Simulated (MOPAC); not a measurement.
# C2H8AlFO (SMILES [CH3][Al-]([CH3])([OH2+])[F]) at MNDO

What is the vertical ionisation energy of C2H8AlFO at MNDO? 

The calculation is run with MOPAC 23.2.5.

1 further run of the same task is left out (set aside as unsound or not needed).

## Step 1: The molecule

C2H8AlFO: 13 atoms, total charge 0, spin state singlet. SMILES: `[CH3][Al-]([CH3])([OH2+])[F]`. The shape was relaxed beforehand at MNDO. This is one conformer, not always the lowest.

Bond lengths: C1–Al2 1.857 Å, Al2–C3 1.857 Å, Al2–O4 1.918 Å, Al2–F5 1.630 Å, C1–H6 1.108 Å, C1–H7 1.109 Å, C1–H8 1.109 Å, C3–H9 1.109 Å, C3–H10 1.108 Å, C3–H11 1.109 Å, O4–H12 0.946 Å, O4–H13 0.947 Å. Some angles: C1–Al2–C3 118.4°, C1–Al2–O4 104.4°, C1–Al2–F5 115.3°, C3–Al2–O4 104.4°, C3–Al2–F5 115.3°, O4–Al2–F5 94.6°, Al2–C1–H6 112.6°, Al2–C1–H7 113.4°, Al2–C1–H8 109.8°, Al2–C3–H9 113.4°.

## Step 2: Vibrational wavenumbers at MNDO

Input file mol.mop:

```
MNDO FORCE THERMO(298,398,100) THREADS=1 AUX(PRECISION=6)
C2H8AlFO charge 0
[CH3][Al-]([CH3])([OH2+])[F]
C     -1.588650 +1     0.236238 +1    -0.796467 +1
Al     0.215666 +1     0.196933 +1    -0.357542 +1
C      0.957896 +1    -1.418853 +1     0.179202 +1
O      0.355125 +1     1.323202 +1     1.189118 +1
F      1.177417 +1     1.130057 +1    -1.284890 +1
H     -2.228004 +1    -0.211186 +1    -0.009518 +1
H     -1.974540 +1     1.259143 +1    -0.980735 +1
H     -1.762134 +1    -0.344951 +1    -1.724526 +1
H      2.001830 +1    -1.325079 +1     0.540580 +1
H      0.379665 +1    -1.904301 +1     0.990520 +1
H      0.975379 +1    -2.126077 +1    -0.674429 +1
H      1.145704 +1     1.355112 +1     1.708567 +1
H     -0.087860 +1     2.158394 +1     1.234834 +1
```

The run is started by

```sh
$ mopac mol.mop
```

mol.out:

```text
MOPAC v23.2.5
MNDO CALCULATION RESULTS
[...]
           Empirical Formula: C2 H8 O Al F  =    13 atoms
      MOLECULAR POINT GROUP   :   Cs
[...]
 DIPOLE           X         Y         Z       TOTAL
 POINT-CHG.     0.658    -1.101    -4.670     4.843
 HYBRID         0.378    -0.633    -0.390     0.834
 SUM            1.036    -1.734    -5.060     5.448
          GRADIENT NORM =   0.01227
[...]
          ZERO POINT ENERGY      67.060 KCAL/MOL
[...]
 FREQUENCY            92.38         C  3 -- H 11         +16.9% (485.8%)      1.0%
[...]
 FREQUENCY            98.26         C  1 -- H  8         +16.7% (448.7%)      0.4%
[...]
 FREQUENCY          3329.19         C  3 -- H 11         +17.3% ( 40.3%)     97.0%
[...]
 FREQUENCY          3329.88         C  1 -- H  6         +17.3% ( 40.2%)     97.0%
[...]
 FREQUENCY          3991.73         O  4 -- H 13         +49.7% ( 71.9%)     97.2%
[...]
 FREQUENCY          4036.53         O  4 -- H 12         +49.9% ( 69.6%)     97.9%
[...]
   TEMP. (K)   PARTITION FUNCTION   H.O.F.    ENTHALPY  HEAT CAPACITY ENTROPY
                                   KCAL/MOL   CAL/MOLE    CAL/K/MOL  CAL/K/MOL
 298.00  VIB.     0.1616D+03                  3701.9529    23.4666    22.5281
         ROT.     0.1531D+06                   888.2803     2.9808    26.7063
         INT.     0.2475D+08                  4590.2332    26.4474    49.2344
         TRA.     0.8820D+27                  1480.4672     4.9680    39.5334
         TOT.                     -198.793    6070.7004    31.4154    88.7678
 298.00  VIB.     0.1616D+03                  3701.9529    23.4666    22.5281
         ROT.     0.1531D+06                   888.2803     2.9808    26.7063
[...]
           FORCE CONSTANT IN CARTESIAN COORDINATES (Millidynes/A)
    ATOM   CHEMICAL       X               Y               Z
   NUMBER   SYMBOL  FORCE CONSTANT  FORCE CONSTANT  FORCE CONSTANT
      1       C        6.335684        8.237464        8.177953
      2      Al        5.510411        6.098791        3.574614
      3       C        7.856310        6.716769        8.178020
      4       O       10.439189        7.309881        4.490956
      5       F        1.325210        3.020808        2.038820
      6       H        1.358002        2.476893        3.454856
      7       H        1.409562        5.095993        0.769888
      8       H        1.177862        1.363540        4.722960
      9       H        5.831615        0.673574        0.770254
     10       H        1.265574        2.569242        3.454935
[...]
 * JOB ENDED NORMALLY *
[...]
```

Run time: 0.31 s. Hardware: 1 thread of AMD EPYC 7R43 (Zen 3), shared host.

## Step 3: The doublet cation: a single-point energy at MNDO

Input file run.mop:

```
MNDO DOUBLET CHARGE=1 DISP 1SCF AUX(PRECISION=9) THREADS=1


C     -1.588650 +1     0.236238 +1    -0.796467 +1
Al     0.215666 +1     0.196933 +1    -0.357542 +1
C      0.957896 +1    -1.418853 +1     0.179202 +1
O      0.355125 +1     1.323202 +1     1.189118 +1
F      1.177417 +1     1.130057 +1    -1.284890 +1
H     -2.228004 +1    -0.211186 +1    -0.009518 +1
H     -1.974540 +1     1.259143 +1    -0.980735 +1
H     -1.762134 +1    -0.344951 +1    -1.724526 +1
H      2.001830 +1    -1.325079 +1     0.540580 +1
H      0.379665 +1    -1.904301 +1     0.990520 +1
H      0.975379 +1    -2.126077 +1    -0.674429 +1
H      1.145704 +1     1.355112 +1     1.708567 +1
H     -0.087860 +1     2.158394 +1     1.234834 +1
```

The run is started by

```sh
$ mopac run.mop
```

run.out, cut to the lines that bear on the results:

```text
MOPAC v23.2.5
MNDO CALCULATION RESULTS
[...]
           Empirical Formula: C2 H8 O Al F  =    13 atoms
      MOLECULAR POINT GROUP   :   Cs
[...]
     SCF FIELD WAS ACHIEVED
[...]
                              SUM =         22.47472 KCAL/MOL = FINAL HEAT OF FORMATION
          TOTAL ENERGY            =      -1214.05790 EV
          ELECTRONIC ENERGY       =      -3552.92616 EV
          CORE-CORE REPULSION     =       2338.86826 EV
          COSMO AREA              =        129.50 SQUARE ANGSTROMS
          COSMO VOLUME            =        118.94 CUBIC ANGSTROMS
          IONIZATION POTENTIAL    =         15.946131 EV
          ALPHA SOMO LUMO (EV)    =        -16.577 -4.155
          BETA  SOMO LUMO (EV)    =        -15.946 -9.238
          NO. OF ALPHA ELECTRONS  =         16
          NO. OF BETA  ELECTRONS  =         15
          MOLECULAR WEIGHT        =         94.0645         POINT GROUP:  Cs
[...]
                             CARTESIAN COORDINATES
   1    C       -1.588650000     0.236238000    -0.796467000
[...]
              NET ATOMIC CHARGES AND DIPOLE CONTRIBUTIONS
  ATOM NO.   TYPE          CHARGE      No. of ELECS.   s-Pop       p-Pop
    1          C          -0.092815        4.0928     1.27203     2.82079
    2         Al           0.943344        2.0567     0.84874     1.20792
    3          C          -0.092880        4.0929     1.27202     2.82086
    4          O          -0.267944        6.2679     1.70291     4.56503
    5          F          -0.397664        7.3977     1.84841     5.54926
    6          H           0.047766        0.9522     0.95223
    7          H           0.069853        0.9301     0.93015
    8          H           0.065265        0.9347     0.93474
    9          H           0.069871        0.9301     0.93013
   10          H           0.047747        0.9523     0.95225
   11          H           0.065221        0.9348     0.93478
   12          H           0.271116        0.7289     0.72888
[...]
 DIPOLE           X         Y         Z       TOTAL
 POINT-CHG.    -1.995    -0.812     3.828     4.392
 HYBRID         0.506     0.944     0.281     1.108
 SUM           -1.489     0.132     4.108     4.372
[...]
                    (S**2)  =    0.790907
[...]
 * JOB ENDED NORMALLY *
[...]
```

Wall time 0.06 s (1 thread of AMD EPYC 7R43 (Zen 3), shared host).

## Step 4: Summary of results

At MNDO:

| quantity | value |
| --- | --- |
| run 2, MNDO: heat of formation | -198.8 kcal/mol |
| run 2, MNDO: lowest harmonic wavenumber | 92 cm⁻¹ |
| run 2, MNDO: highest harmonic wavenumber | 4037 cm⁻¹ |
| run 2, MNDO: zero-point energy | 280.6 kJ/mol |
| doublet cation: total energy | -44.61580 Eh |
| doublet cation: HOMO energy (over α and β) | -15.95 eV |
| doublet cation: LUMO energy (over α and β) | -9.24 eV |
| doublet cation: heat of formation | 22.5 kcal/mol |
| doublet cation: ⟨S²⟩ | 0.791 |
| vertical ionisation energy (to the doublet cation) | 9.595 eV |

What this shows: The vertical ionisation energy comes to 9.60 eV (926 kJ/mol). All 33 modes (run 2, MNDO) are real, so the shape is a minimum at this level.
